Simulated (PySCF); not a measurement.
# C2H6N2P2S2Zn (Zn(NCS)2(PH3)2): the cost of one run

Programs: PySCF 2.14.0, with routines of our own; each step states its level. All values are computed. Atoms count from 0.

## Step 1: The starting structure

15 atoms, charge 0, multiplicity 1; geometry from: GFN2-xTB.

## Step 2: Magnetic properties: GIAO PBE0/def2-SVP Zn:def2-TZVP

What the job is given:

```
{"job": {"kind": "mag", "xc": "PBE0", "basis": {"default": "def2-SVP", "Zn": "def2-TZVP"}}, "charge": 0, "multiplicity": 1}
Zn     0.421340     0.032890     0.295520
N     -0.001280     0.117490     2.053620
C     -0.287470     0.163390     3.202190
S     -0.707860     0.222720     4.707030
N      1.921220     0.029550    -0.717640
C      2.903320     0.046220    -1.379950
S      4.172980     0.062590    -2.292600
P     -0.919830     1.993030    -0.710600
H     -0.406830     3.230940    -0.388380
H     -2.225420     2.297930    -0.389980
H     -1.031600     2.238770    -2.062540
P     -0.766930    -2.127790    -0.460650
H     -0.155240    -3.276260    -0.005930
H     -0.875600    -2.540680    -1.771560
H     -2.040810    -2.490790    -0.078520
```

Method: GIAO PBE0/def2-SVP Zn:def2-TZVP magnetisability, rotational g tensor and spin-rotation constants, non-relativistic, gas phase.

Command:

```bash
> OMP_NUM_THREADS=1 python excited_run.py task.json out
```

This one command runs all jobs of the session in turn.

**Question.** How long does this first job take on 1 thread of AMD EPYC 7R43, shared host, and how much memory does it need?

About 2 min, with a peak of 1.4 GiB.
